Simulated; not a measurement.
# KH: response at fixed volumes, part 2 of 2

Aim: for KH, find the volume at zero pressure and see how it responds at chosen volumes.

DFT LDA, scalar-relativistic, plane waves, PAW. The steps go on from the part before. The cell was made up by rule, so the compound may not exist in this form.

### Step 6. Elastic constants at 1.000 V0

Input file input.yaml:

```yaml
crystal:
  lattice:
    - [0.0, 2.9986, 2.9986]
    - [2.9986, 0.0, 2.9986]
    - [2.9986, 2.9986, 0.0]
  atoms:
    - { symbol: K, position: [0.0, 0.0, 0.0] }
    - { symbol: H, position: [0.25, 0.25, 0.25] }
basis:
  ecutwfc: 420
kpoints:
  mp_grid: { grid: [8, 8, 8] }
hamiltonian:
  xc: lda
scf:
  occupations: { method: fixed }
output:
  forces: true
  stress: true
  eigenvalues: true
  polarization: {}
elastic:
  mode: relaxed_ion
  stencil: two_point
```

Started as:

```sh
dft run input.yaml --threads 1 --pin off --max-ram 1228MiB --backend cpu --events-out ev --progress --plain --runs-dir out
```

Output:

```text
Warning: RAYON_NUM_THREADS=1 ignored (pool sized by the plan → 1); use --threads N
Engine: dft, x86_64-unknown-linux-gnu
Pseudopotentials: kind: paw
Pseudopotential: K, paw, valence charge 9, recommended cutoff 420 eV (normal), K.paw
Pseudopotential: H, paw, valence charge 1, recommended cutoff 420 eV (normal), H.paw
Functional definition: SPW92
  exchange = slater_x
  correlation = pw_c
Crystal: 2 atoms, lattice volume = 53.924 Å³
Basis set: ecut = 420 eV, 1067 PW (Γ)
Bands: 9, of which v1, the nominal top of the filled ones, is band 5 counted from 1 (4 counted from 0)
Symmetry: 24 space group operations
Space group: F-43m (ITA 216), of the structure as read, at distance tolerance 3.8e-5 Å
k-points: 29 of 512 (time reversal used)
Non-local potential: K, projectors of the file, l = 0: 3, l = 1: 2, l = 2: 2
Non-local potential: H, projectors of the file, l = 0: 2, l = 1: 1
PAW form: soft (Blöchl's): semilocal exchange-correlation on the pseudo side does not see the compensation charge
PAW frozen core: K, regenerated for the run's functional, and the local potential with it (the file was generated under x = pbe(κ = 0.804, μ = 0.2195149727645171), c = pbe(β = 0.06672455060314922))
PAW one-centre angular grid: K, 110 points (default); XC on 64 Gauss nodes
PAW one-centre angular grid: H, 110 points (default); XC on 64 Gauss nodes
Initial density: superposition of atomic densities (neutral atoms: chi_scale 0, normalization atom), corrected by the library's trained network
Initial wavefunctions: pseudopotential atomic-orbital guess
Functional: x = slater, c = lda
SCF iter   1: F=—  HF=-1512.161912 eV  |F-HF|=—  |Δ(HF+E_count)|=         —  Δρ=7.71e-3  dr2=2.80e-2  ethr=1.77e-3  ⟨swp⟩=4.5  Hψ=1658  notcnv=0  defer=47
preconditioner: auto → none  [insulator: Δε(μ)=3.214 eV  Ē_g=15.690 eV  n_scr=8 (ndim 8)  ℏωp=14.3 eV  f_vac=0.156  ε∞_Penn≈1.8]
SCF iter   2: F=—  HF=-1512.152410 eV  |F-HF|=—  |Δ(HF+E_count)|=   9.50e-3  Δρ=2.15e-3  dr2=1.10e-3  ethr=2.80e-4  ⟨swp⟩=1.5  Hψ=507  notcnv=0  defer=43
SCF iter   3: F=—  HF=-1512.152141 eV  |F-HF|=—  |Δ(HF+E_count)|=   2.69e-4  Δρ=6.33e-4  dr2=6.16e-5  ethr=1.10e-5  ⟨swp⟩=2.1  Hψ=353  notcnv=0  defer=51
SCF iter   4: F=—  HF=-1512.152140 eV  |F-HF|=—  |Δ(HF+E_count)|=   1.13e-6  Δρ=4.31e-5  dr2=1.03e-6  ethr=6.16e-7  ⟨swp⟩=2.0  Hψ=378  notcnv=0  defer=1
SCF iter   5: F=—  HF=-1512.152139 eV  |F-HF|=—  |Δ(HF+E_count)|=   6.43e-7  Δρ=7.31e-6  dr2=3.16e-8  ethr=1.03e-8  ⟨swp⟩=2.6  Hψ=392  notcnv=0
SCF iter   6: F=—  HF=-1512.152139 eV  |F-HF|=—  |Δ(HF+E_count)|=   2.07e-8  Δρ=1.25e-6  dr2=7.42e-10  ethr=3.16e-10  ⟨swp⟩=2.1  Hψ=302  notcnv=0
SCF iter   7: F=—  HF=-1512.152139 eV  |F-HF|=—  |Δ(HF+E_count)|=  2.96e-10  Δρ=1.71e-7  dr2=1.10e-11  ethr=7.42e-12  ⟨swp⟩=2.4  Hψ=425  notcnv=0
SCF iter   8: F=-1512.152139 eV  HF=-1512.152139 eV  |F-HF|=4.55e-13  |Δ(HF+E_count)|=  1.82e-12  Δρ=7.51e-9  dr2=1.06e-14  ethr=1.00e-12  ⟨swp⟩=4.7  Hψ=1685  notcnv=0
SCF 1 converged in 8 iterations: F = -1512.152139 eV  dr2 = 1.06e-14
Crystal: 2 atoms, lattice volume = 53.817 Å³
Symmetry: 8 space group operations
k-points: 59 of 512 (time reversal used)
Initial density: handed on by an earlier stage of this run
Initial wavefunctions: pseudopotential atomic-orbital guess (no wavefunctions were taken with the density)
iter 1 solved again at ethr=8.87e-6 eV; its pass at ethr=3.10e-3 eV (dr2=8.87e-4 eV) is discarded
SCF iter   1: F=—  HF=-1512.152528 eV  |F-HF|=—  |Δ(HF+E_count)|=         —  Δρ=1.47e-3  dr2=8.12e-4  ethr=8.87e-6  ⟨swp⟩=2.5  Hψ=4548  notcnv=0  defer=109
preconditioner: auto → none  [insulator: Δε(μ)=3.394 eV  Ē_g=15.713 eV  n_scr=8 (ndim 8)  ℏωp=14.3 eV  f_vac=0.143  ε∞_Penn≈1.8]
SCF iter   2: F=—  HF=-1512.152164 eV  |F-HF|=—  |Δ(HF+E_count)|=   3.64e-4  Δρ=3.66e-4  dr2=4.52e-5  ethr=8.12e-6  ⟨swp⟩=2.0  Hψ=946  notcnv=0  defer=116
SCF iter   3: F=—  HF=-1512.152144 eV  |F-HF|=—  |Δ(HF+E_count)|=   1.95e-5  Δρ=7.82e-5  dr2=2.14e-6  ethr=4.52e-7  ⟨swp⟩=3.0  Hψ=821  notcnv=0  defer=30
SCF iter   4: F=—  HF=-1512.152145 eV  |F-HF|=—  |Δ(HF+E_count)|=   3.73e-7  Δρ=1.16e-5  dr2=3.49e-8  ethr=2.14e-8  ⟨swp⟩=2.5  Hψ=714  notcnv=0
SCF iter   5: F=—  HF=-1512.152145 eV  |F-HF|=—  |Δ(HF+E_count)|=   4.06e-7  Δρ=3.00e-6  dr2=1.67e-9  ethr=3.49e-10  ⟨swp⟩=2.0  Hψ=826  notcnv=0
SCF iter   6: F=—  HF=-1512.152145 eV  |F-HF|=—  |Δ(HF+E_count)|=   1.15e-9  Δρ=1.58e-7  dr2=4.36e-12  ethr=1.67e-11  ⟨swp⟩=2.9  Hψ=826  notcnv=0
SCF iter   7: F=-1512.152145 eV  HF=-1512.152145 eV  |F-HF|=4.55e-13  |Δ(HF+E_count)|=  2.96e-12  Δρ=1.26e-8  dr2=5.72e-14  ethr=1.00e-12  ⟨swp⟩=4.8  Hψ=1700  notcnv=0
SCF 2 converged in 7 iterations: F = -1512.152145 eV  dr2 = 5.72e-14
NSCF: frozen V_eff on 62 k-points
Crystal: 2 atoms, lattice volume = 54.032 Å³
iter 1 solved again at ethr=7.35e-6 eV; its pass at ethr=3.10e-3 eV (dr2=7.35e-4 eV) is discarded
SCF iter   1: F=—  HF=-1512.152492 eV  |F-HF|=—  |Δ(HF+E_count)|=         —  Δρ=1.46e-3  dr2=8.10e-4  ethr=7.35e-6  ⟨swp⟩=2.8  Hψ=4637  notcnv=0  defer=110
preconditioner: auto → none  [insulator: Δε(μ)=3.388 eV  Ē_g=15.753 eV  n_scr=8 (ndim 8)  ℏωp=14.3 eV  f_vac=0.143  ε∞_Penn≈1.8]
SCF iter   2: F=—  HF=-1512.152128 eV  |F-HF|=—  |Δ(HF+E_count)|=   3.64e-4  Δρ=3.63e-4  dr2=4.48e-5  ethr=7.35e-6  ⟨swp⟩=2.0  Hψ=945  notcnv=0  defer=117
SCF iter   3: F=—  HF=-1512.152109 eV  |F-HF|=—  |Δ(HF+E_count)|=   1.90e-5  Δρ=7.77e-5  dr2=2.13e-6  ethr=4.48e-7  ⟨swp⟩=3.0  Hψ=820  notcnv=0  defer=11
SCF iter   4: F=—  HF=-1512.152109 eV  |F-HF|=—  |Δ(HF+E_count)|=   1.98e-7  Δρ=1.13e-5  dr2=3.35e-8  ethr=2.13e-8  ⟨swp⟩=2.5  Hψ=718  notcnv=0
SCF iter   5: F=—  HF=-1512.152109 eV  |F-HF|=—  |Δ(HF+E_count)|=   1.70e-7  Δρ=2.92e-6  dr2=1.61e-9  ethr=3.35e-10  ⟨swp⟩=2.0  Hψ=826  notcnv=0
SCF iter   6: F=—  HF=-1512.152109 eV  |F-HF|=—  |Δ(HF+E_count)|=   1.08e-9  Δρ=1.57e-7  dr2=4.60e-12  ethr=1.61e-11  ⟨swp⟩=2.9  Hψ=826  notcnv=0
SCF iter   7: F=-1512.152109 eV  HF=-1512.152109 eV  |F-HF|=6.82e-13  |Δ(HF+E_count)|=  3.18e-12  Δρ=1.10e-8  dr2=5.10e-14  ethr=1.00e-12  ⟨swp⟩=3.0  Hψ=1945  notcnv=0
SCF 3 converged in 7 iterations: F = -1512.152109 eV  dr2 = 5.10e-14
NSCF: frozen V_eff on 62 k-points
Symmetry: 4 space group operations
k-points: 95 of 512 (time reversal used)
iter 1 solved again at ethr=1.92e-6 eV; its pass at ethr=3.10e-3 eV (dr2=1.92e-4 eV) is discarded
SCF iter   1: F=—  HF=-1512.152220 eV  |F-HF|=—  |Δ(HF+E_count)|=         —  Δρ=6.98e-4  dr2=1.91e-4  ethr=1.92e-6  ⟨swp⟩=2.1  Hψ=7615  notcnv=0  defer=175
preconditioner: auto → none  [insulator: Δε(μ)=3.388 eV  Ē_g=15.733 eV  n_scr=8 (ndim 8)  ℏωp=14.3 eV  f_vac=0.143  ε∞_Penn≈1.8]
SCF iter   2: F=—  HF=-1512.152141 eV  |F-HF|=—  |Δ(HF+E_count)|=   7.91e-5  Δρ=2.73e-4  dr2=2.85e-5  ethr=1.91e-6  ⟨swp⟩=1.5  Hψ=918  notcnv=0  defer=142
SCF iter   3: F=—  HF=-1512.152128 eV  |F-HF|=—  |Δ(HF+E_count)|=   1.23e-5  Δρ=2.05e-5  dr2=1.45e-7  ethr=2.85e-7  ⟨swp⟩=2.6  Hψ=1320  notcnv=0
SCF iter   4: F=—  HF=-1512.152128 eV  |F-HF|=—  |Δ(HF+E_count)|=   1.64e-7  Δρ=5.68e-6  dr2=1.41e-8  ethr=1.45e-9  ⟨swp⟩=2.0  Hψ=1228  notcnv=0
SCF iter   5: F=—  HF=-1512.152128 eV  |F-HF|=—  |Δ(HF+E_count)|=   5.01e-9  Δρ=9.31e-7  dr2=2.74e-10  ethr=1.41e-10  ⟨swp⟩=2.0  Hψ=1140  notcnv=0
SCF iter   6: F=—  HF=-1512.152128 eV  |F-HF|=—  |Δ(HF+E_count)|=  1.61e-11  Δρ=1.73e-7  dr2=1.20e-11  ethr=2.74e-12  ⟨swp⟩=2.6  Hψ=1330  notcnv=0
SCF iter   7: F=—  HF=-1512.152128 eV  |F-HF|=—  |Δ(HF+E_count)|=  5.23e-12  Δρ=2.17e-8  dr2=1.93e-13  ethr=1.20e-13 (applied; sched 1.00e-12)  ⟨swp⟩=2.6  Hψ=1330  notcnv=0
SCF iter   8: F=-1512.152128 eV  HF=-1512.152128 eV  |F-HF|=0.00e0  |Δ(HF+E_count)|=    0.00e0  Δρ=4.64e-9  dr2=1.03e-14  ethr=1.00e-12  ⟨swp⟩=4.0  Hψ=2562  notcnv=0
SCF 4 converged in 8 iterations: F = -1512.152128 eV  dr2 = 1.03e-14
relax step   1: F+E_penalty+E_count = -1512.15212829 eV  Δ(F+E_penalty+E_count) = +0.000e0 eV  max|allowed force component| = 3.113e-3 eV/Å  Δτ_max = 0.0000 Å  (8 SCF iters, accepted)
Initial wavefunctions: those handed on with the density
iter 1 solved again at ethr=2.27e-8 eV; its pass at ethr=3.10e-3 eV (dr2=2.27e-6 eV) is discarded
SCF iter   1: F=—  HF=-1512.152133 eV  |F-HF|=—  |Δ(HF+E_count)|=         —  Δρ=6.01e-5  dr2=2.17e-6  ethr=2.27e-8  ⟨swp⟩=2.0  Hψ=5791  notcnv=0  defer=175
preconditioner: auto → none  [insulator: Δε(μ)=3.387 eV  Ē_g=15.733 eV  n_scr=8 (ndim 8)  ℏωp=14.3 eV  f_vac=0.144  ε∞_Penn≈1.8]
SCF iter   2: F=—  HF=-1512.152133 eV  |F-HF|=—  |Δ(HF+E_count)|=   7.93e-7  Δρ=2.47e-5  dr2=3.14e-7  ethr=2.17e-8  ⟨swp⟩=1.0  Hψ=855  notcnv=0  defer=2
SCF iter   3: F=—  HF=-1512.152132 eV  |F-HF|=—  |Δ(HF+E_count)|=   2.97e-7  Δρ=2.29e-6  dr2=1.66e-9  ethr=3.14e-9  ⟨swp⟩=2.0  Hψ=950  notcnv=0
SCF iter   4: F=—  HF=-1512.152132 eV  |F-HF|=—  |Δ(HF+E_count)|=  5.35e-10  Δρ=8.56e-7  dr2=2.00e-10  ethr=1.66e-11  ⟨swp⟩=2.0  Hψ=1235  notcnv=0
SCF iter   5: F=—  HF=-1512.152132 eV  |F-HF|=—  |Δ(HF+E_count)|=  1.86e-11  Δρ=1.67e-7  dr2=2.21e-11  ethr=2.00e-12  ⟨swp⟩=2.1  Hψ=1180  notcnv=0
SCF iter   6: F=-1512.152132 eV  HF=-1512.152132 eV  |F-HF|=0.00e0  |Δ(HF+E_count)|=  7.50e-12  Δρ=1.10e-8  dr2=3.57e-14  ethr=1.00e-12  ⟨swp⟩=3.2  Hψ=3151  notcnv=0
SCF 5 converged in 6 iterations: F = -1512.152132 eV  dr2 = 3.57e-14
relax step   2: F+E_penalty+E_count = -1512.15213235 eV  Δ(F+E_penalty+E_count) = -4.059e-6 eV  max|allowed force component| = 3.820e-4 eV/Å  Δτ_max = 0.0015 Å  (6 SCF iters, accepted)
SCF iter   1: F=—  HF=-1512.152132 eV  |F-HF|=—  |Δ(HF+E_count)|=         —  Δρ=6.57e-6  dr2=2.60e-8  ethr=2.60e-9  ⟨swp⟩=5.0  Hψ=5124  notcnv=0  defer=5
SCF iter   2: F=—  HF=-1512.152132 eV  |F-HF|=—  |Δ(HF+E_count)|=   7.07e-9  Δρ=2.66e-6  dr2=3.60e-9  ethr=2.60e-10  ⟨swp⟩=1.0  Hψ=1615  notcnv=0  defer=7
SCF iter   3: F=—  HF=-1512.152132 eV  |F-HF|=—  |Δ(HF+E_count)|=  9.33e-10  Δρ=2.59e-7  dr2=1.49e-11  ethr=3.60e-11  ⟨swp⟩=2.0  Hψ=950  notcnv=0  defer=7
SCF iter   4: F=—  HF=-1512.152132 eV  |F-HF|=—  |Δ(HF+E_count)|=  5.46e-12  Δρ=9.22e-8  dr2=1.90e-12  ethr=1.49e-13 (applied; sched 1.00e-12)  ⟨swp⟩=2.0  Hψ=1140  notcnv=0  defer=7
SCF iter   5: F=-1512.152132 eV  HF=-1512.152132 eV  |F-HF|=4.55e-13  |Δ(HF+E_count)|=  2.27e-13  Δρ=7.42e-9  dr2=3.85e-14  ethr=1.00e-12  ⟨swp⟩=3.0  Hψ=3340  notcnv=0
SCF 6 converged in 5 iterations: F = -1512.152132 eV  dr2 = 3.85e-14
relax step   3: F+E_penalty+E_count = -1512.15213241 eV  Δ(F+E_penalty+E_count) = -6.202e-8 eV  max|allowed force component| = 6.507e-8 eV/Å  Δτ_max = 0.0002 Å  (5 SCF iters, accepted)
[... 15 lines left out ...]
relax step   1: F+E_penalty+E_count = -1512.15212829 eV  Δ(F+E_penalty+E_count) = +0.000e0 eV  max|allowed force component| = 3.113e-3 eV/Å  Δτ_max = 0.0000 Å  (8 SCF iters, accepted)
[... 8 lines left out ...]
relax step   2: F+E_penalty+E_count = -1512.15213235 eV  Δ(F+E_penalty+E_count) = -4.059e-6 eV  max|allowed force component| = 3.820e-4 eV/Å  Δτ_max = 0.0015 Å  (6 SCF iters, accepted)
SCF iter   1: F=—  HF=-1512.152132 eV  |F-HF|=—  |Δ(HF+E_count)|=         —  Δρ=6.57e-6  dr2=2.60e-8  ethr=2.60e-9  ⟨swp⟩=5.0  Hψ=5124  notcnv=0  defer=5
SCF iter   2: F=—  HF=-1512.152132 eV  |F-HF|=—  |Δ(HF+E_count)|=   7.07e-9  Δρ=2.66e-6  dr2=3.60e-9  ethr=2.60e-10  ⟨swp⟩=1.0  Hψ=1615  notcnv=0  defer=6
SCF iter   3: F=—  HF=-1512.152132 eV  |F-HF|=—  |Δ(HF+E_count)|=  9.32e-10  Δρ=2.59e-7  dr2=1.50e-11  ethr=3.60e-11  ⟨swp⟩=2.0  Hψ=950  notcnv=0  defer=6
SCF iter   4: F=—  HF=-1512.152132 eV  |F-HF|=—  |Δ(HF+E_count)|=  5.00e-12  Δρ=9.23e-8  dr2=1.91e-12  ethr=1.50e-13 (applied; sched 1.00e-12)  ⟨swp⟩=2.0  Hψ=1140  notcnv=0  defer=6
SCF iter   5: F=-1512.152132 eV  HF=-1512.152132 eV  |F-HF|=4.55e-13  |Δ(HF+E_count)|=  2.27e-13  Δρ=7.63e-9  dr2=4.01e-14  ethr=1.00e-12  ⟨swp⟩=3.0  Hψ=3339  notcnv=0
SCF 10 converged in 5 iterations: F = -1512.152132 eV  dr2 = 4.01e-14
relax step   3: F+E_penalty+E_count = -1512.15213241 eV  Δ(F+E_penalty+E_count) = -6.202e-8 eV  max|allowed force component| = 6.611e-8 eV/Å  Δτ_max = 0.0002 Å  (5 SCF iters, accepted)
iter 1 solved again at ethr=1.00e-12 eV; its pass at ethr=3.10e-3 eV (dr2=4.56e-14 eV) is discarded
SCF iter   1: F=—  HF=-1512.152132 eV  |F-HF|=—  |Δ(HF+E_count)|=         —  Δρ=7.62e-9  dr2=4.01e-14  ethr=1.00e-12  ⟨swp⟩=1.0  Hψ=5515  notcnv=0  defer=1
SCF iter   2: F=-1512.152132 eV  HF=-1512.152132 eV  |F-HF|=9.09e-13  |Δ(HF+E_count)|=  4.55e-13  Δρ=2.79e-9  dr2=4.80e-15  ethr=1.00e-12  ⟨swp⟩=4.0  Hψ=2559  notcnv=0
SCF 11 converged in 2 iterations: F = -1512.152132 eV  dr2 = 4.80e-15
NSCF: frozen V_eff on 98 k-points
NSCF: frozen V_eff on 32 k-points
SCF converged after 8 iterations
Free energy (F): -1512.152139 eV
Harris-Foulkes:  -1512.152139 eV  (|F-HF|=4.55e-13)
Internal energy: -1512.152139 eV  (E = F + TS)
E sigma→0 (E₀):  -1512.152139 eV
Fermi energy:    0.570534 eV
--- Per-component energies (eV) ---
  E_band       = -127.796049
  E_kinetic    = 266.242768
  E_local      = -679.371488  (includes V_loc(G=0)·N_el)
  E_nonlocal   = 16.798964
  E_hartree    = 236.967690
  E_xc         = -141.246797
  E_vxc        = -174.323745  (∫ρ·V_xc dr)
  E_paw        = -743.120271  (= ΣΔE_a)
  E_vpaw       = -31.076852  (= ΣTr[D̂ρ^β])
  E_aug_tail   = -0.001076  (compensation charges beyond the density's cutoff)
  E_ewald      = -468.679429
  E_core_change = 0.257500  (= ΣΔE_core)
  E_smearing   = -0.000000  (= −TS)
  E_closure    = 0.000000  (closes the sum)
  Σ components = -1512.152139   (vs F -1512.152139, Δ=0.00e0)
--- Forces (eV/Å), atoms counted from 1 ---
  atom   1  K     -0.00000000     0.00000000    -0.00000000
  atom   2  H     -0.00000000     0.00000000    -0.00000000
  max |Σ_I F_I| component: 1.39e-16 eV/Å
--- Stress (GPa, compression-positive) ---
       -0.024120       0.000000       0.000000
       -0.000000      -0.024120      -0.000000
        0.000000      -0.000000      -0.024120
  P = ⅓ Tr σ = -0.0241 GPa (-0.241 kbar)
--- Band table (eV; the first three rows and the last of 29) ---
  k-point 0: bands = ["-28.2247", "-11.8370", "-11.8370", "-11.8370", "-1.2420", "6.3832", "7.4432", "7.4432", "7.4432"]
  k-point 1: bands = ["-28.2220", "-11.8718", "-11.8411", "-11.8411", "-1.0626", "5.5778", "7.5394", "7.5394", "8.3313"]
  k-point 2: bands = ["-28.2155", "-11.9540", "-11.8509", "-11.8509", "-0.6017", "4.6902", "7.6016", "7.6016", "9.0337"]
  k-point 28: bands = ["-28.2003", "-11.9996", "-11.9711", "-11.9147", "0.5620", "4.6900", "5.4488", "6.7807", "9.7733"]
--- Elastic constants: 2 strain directions × 2 members + reference (group order 24) ---
  dense FFT box of the reference and of every strained cell: 30×30×30
  strains applied: 11, 23; error gains: componentwise 1.00 (the most a stress slope's error grows in a printed constant), spectral 1.73 (1 for all six strains in a standard setting)
  C = ∂σ_k/∂η_j (tension-positive GPa; Voigt order 11 22 33 23 13 12):
        12.401     11.936     11.936      0.000      0.000      0.000
        11.936     12.401     11.936      0.000      0.000     -0.000
        11.936     11.936     12.401      0.000     -0.000     -0.000
         0.000      0.000      0.000      5.446      0.000      0.000
         0.000      0.000      0.000     -0.000      5.446      0.000
         0.000     -0.000      0.000     -0.000      0.000      5.446
  reference stress σ⁰ (GPa):      0.024      0.024      0.024      0.000     -0.000      0.000
  C* (energy form; C + prestress term) asymmetry max|C*_kj − C*_jk| = 3.553e-15 GPa — a small one proves nothing (zero by symmetry where the batch's group is 432, −43m or m−3m); a large one is finite-difference/SCF noise where every solve meets its electron count
  moduli (Voigt/Reuss/Hill, GPa): K = 12.09/12.09/12.09   G = 3.36/0.55/1.95   E = 5.56   ν = 0.423
  mechanically stable: yes (min eigenvalue of sym C = 0.46 GPa)
  e, the proper piezoelectric tensor (elastic.mode: relaxed_ion; C/m²; rows x y z; Voigt order 11 22 33 23 13 12):
      -0.00000    0.00000    0.00000    0.32543    0.00000    0.00000
       0.00000    0.00000    0.00000   -0.00000    0.32543   -0.00000
       0.00000   -0.00000    0.00000    0.00000   -0.00000    0.32543
  ±, each entry's uncertainty from the finite density of the strings (C/m²), an estimate: the size of the correction for it that the entry includes:
       0.00000    0.00000    0.00000    0.00006    0.00000    0.00000
       0.00000    0.00000    0.00000    0.00000    0.00006    0.00000
       0.00000    0.00000    0.00000    0.00000    0.00000    0.00006
  the group's symmetry takes up to 7.3e-9 C/m² out of the measured responses: error of the strings' finite density and of the mesh across them, as far as it breaks the symmetry (raise kpoints.mp_grid and any string_points); the largest step of a string from the reference is 0.005 rad
  strain η (Voigt 11):  stress-route row diagonal C_11 = 12.40 GPa, energy-path curvature d²(F+E_count+ΔE)/dδ²/Ω₀ = 12.41 GPa
         δ    σ_11 (GPa)             F (eV)   n_scf  n_hpsi   n_pw
    -2.000e-3      -0.0007       -1512.1521453       7   10782   1067   relax 0 steps, max|allowed force component| 5.53e-17 eV/Å
     2.000e-3       0.0489       -1512.1521091       7   11111   1067   relax 0 steps, max|allowed force component| 5.53e-17 eV/Å
  strain η (Voigt 23):  stress-route row diagonal C_44 = 5.45 GPa, energy-path curvature d²(F+E_count+ΔE)/dδ²/Ω₀ = 5.44 GPa
         δ    σ_23 (GPa)             F (eV)   n_scf  n_hpsi   n_pw
    -2.000e-3      -0.0109       -1512.1521324       2    8691   1067   relax 3 steps, max|allowed force component| 6.51e-8 eV/Å
     2.000e-3       0.0109       -1512.1521324       2    8687   1067   relax 3 steps, max|allowed force component| 6.61e-8 eV/Å
--- Formal polarisation (Berry phase): one branch of a lattice of values; only differences between neighbouring runs are physical ---
  axis  mesh            electronic          ionic      p = total  spread (rad)  least overlap  resolved gap  δp at fixed H ≤   (phases in cycles; p mod 1; gap in eV; gap and δp judge the states as solved, not the mesh's step, its correction or the SCF's stop)
  b1    8×8×8          -0.50000000     0.25000000    -0.25000000      0.109237         0.9579        3.4539           5.9e-7
  b2    8×8×8          -0.50000000     0.25000000    -0.25000000      0.109237         0.9579        3.4539           5.9e-7
  b3    8×8×8          -0.50000000     0.25000000    -0.25000000      0.109237         0.9579        3.4539           5.9e-7
  quantum along a1:   0.07864080 e/Å² =   125.996454 µC/cm²
  quantum along a2:   0.07864080 e/Å² =   125.996454 µC/cm²
  quantum along a3:   0.07864080 e/Å² =   125.996454 µC/cm²
  P = ( -0.02780372,  -0.02780372,  -0.02780372) e/Å² = (  -44.546474,   -44.546474,   -44.546474) µC/cm²  (mod the quanta)
```

Run time: 26 s. Hardware: 1 thread of Intel Xeon 6975P-C (Granite Rapids), shared host; peak memory 0.48 GiB.

What follows for a polycrystal (Hill averages; density 1.235 g/cm³):

| quantity | value |
| --- | --- |
| bulk modulus B | 12.1 GPa |
| shear modulus G | 2.0 GPa |
| B/G | 6.19 |
| universal anisotropy index | 25.79 |
| sound speeds v_l, v_t | 3449, 1258 m/s |
| Debye temperature Θ | 142 K |

Young's modulus by Cartesian direction:

```
direction  E (GPa)
(1, 0, 0)        1
(0, 1, 0)        1
(0, 0, 1)        1
(1, 1, 0)        2
(1, 0, 1)        2
(0, 1, 1)        2
(1, 1, 1)       14
```

Proper relaxed-ion piezoelectric tensor e (C/m²; columns xx yy zz yz xz xy; signs follow the cell's orientation):

```
x   0.000 0.000 0.000 0.325 0.000 0.000
y   0.000 0.000 0.000 0.000 0.325 0.000
z   0.000 0.000 0.000 0.000 0.000 0.325
```

Strain coefficients d = e·C⁻¹ (pC/N):

```
x    0.0  0.0  0.0 59.7  0.0  0.0
y    0.0  0.0  0.0  0.0 59.7  0.0
z    0.0  0.0  0.0  0.0  0.0 59.7
```

### Step 7. What came out

The summary covers parts 1 to 2.

```
                                                quantity                     value
    reference volume V0, last point of the coarse search  26.96 Å³/atom at 0.0 GPa
                               pressure, gap at 1.000 V0          0.0 GPa, 3.39 eV
                             C11, C12, C44 (relaxed-ion)             12, 12, 5 GPa
                            B, G, E (Hill) (relaxed-ion)              12, 2, 6 GPa
                             Poisson ratio (relaxed-ion)                      0.42
                                       Debye temperature                     142 K
largest piezoelectric component e, in size (relaxed-ion)                 0.33 C/m²
```

What this shows: By Pugh's rule of thumb B/G = 6.19 (over 1.75) points to a ductile solid (a rule drawn from metals; insulators like this are brittle in practice); Young's modulus ranges from about 1 to 14 GPa with direction. Lacking a centre of inversion, it is piezoelectric, with |d| up to 59.7 pC/N.

These are semilocal Kohn-Sham gaps, which aren't the measured quantity. Such gaps usually fall short of the measured ones.
